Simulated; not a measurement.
# Cs2Si2Pt: the cost of one run

Program: an electronic-structure code. Level of theory: DFT PBE, scalar-relativistic, plane waves, PAW. These are calculated values, not measurements.

1 further run of the same task is left out (it didn't finish).

### Step 1. The starting structure

Symmetry: P-3m1, No. 164, trigonal system. Conventional cell: a = 5.630 Å, b = 5.630 Å, c = 5.229 Å, α = 90.00°, β = 90.00°, γ = 120.00°. Around Cs (site symmetry 3m) lie 6 C at 3.30 to 3.74 Å and 3 Pt at 3.54 Å. Around Pt (site symmetry -3m) lie 2 C at 1.98 Å. Around C (site symmetry 3m) lie 1 C at 1.26 Å.

As a file:

```
Cs Pt C
1.0
     5.63010    0.00000    0.00000
    -2.81505    4.87581    0.00000
     0.00000    0.00000    5.22940
Cs Pt C
2 1 2
Direct
  0.33333 0.66667 0.26830
  0.66667 0.33333 0.73170
  0.00000 0.00000 0.00000
  0.00000 0.00000 0.37950
  0.00000 0.00000 0.62050
```

The structure comes from the Crystallography Open Database.

### Step 2. One element swapped, cell strained: C → Si, first probe

Against the listed cell: Si takes all sites of C, and lengths are scaled by 1.054 as a first guess of the size; strain xx, yy, zz, yz, xz, xy = +4.9, +4.9, +4.9, +0.0, +0.0, +0.0 %.

Input file input.yaml:

```yaml
crystal:
  lattice:
    - [6.2240259579, 0.0, 0.0]
    - [-3.1120129789, 5.3901645933, 0.0]
    - [0.0, 0.0, 5.781055471]
  atoms:
    - { symbol: Cs, position: [0.3333333333, 0.6666666667, 0.2683] }
    - { symbol: Cs, position: [0.6666666667, 0.3333333333, 0.7317] }
    - { symbol: Pt, position: [0.0, 0.0, 0.0] }
    - { symbol: Si, position: [0.0, 0.0, 0.3795] }
    - { symbol: Si, position: [0.0, 0.0, 0.6205] }
basis:
  ecutwfc: 420
kpoints:
  mp_grid: { grid: [3, 3, 4] }
hamiltonian:
  xc: pbe
scf:
  occupations: { method: gaussian, width: 0.1 }
output:
  forces: true
  stress: true
  eigenvalues: true
```

The run is started by

```
$ dft run input.yaml --threads 1 --pin off --max-ram 1331MiB --backend cpu --events-out ev --progress --plain --runs-dir out
```

**Question.** How long does this run take on 1 thread of an Arm CPU, shared host, and how much memory does it need?

About 4.5 s, with a peak of 0.42 GiB.
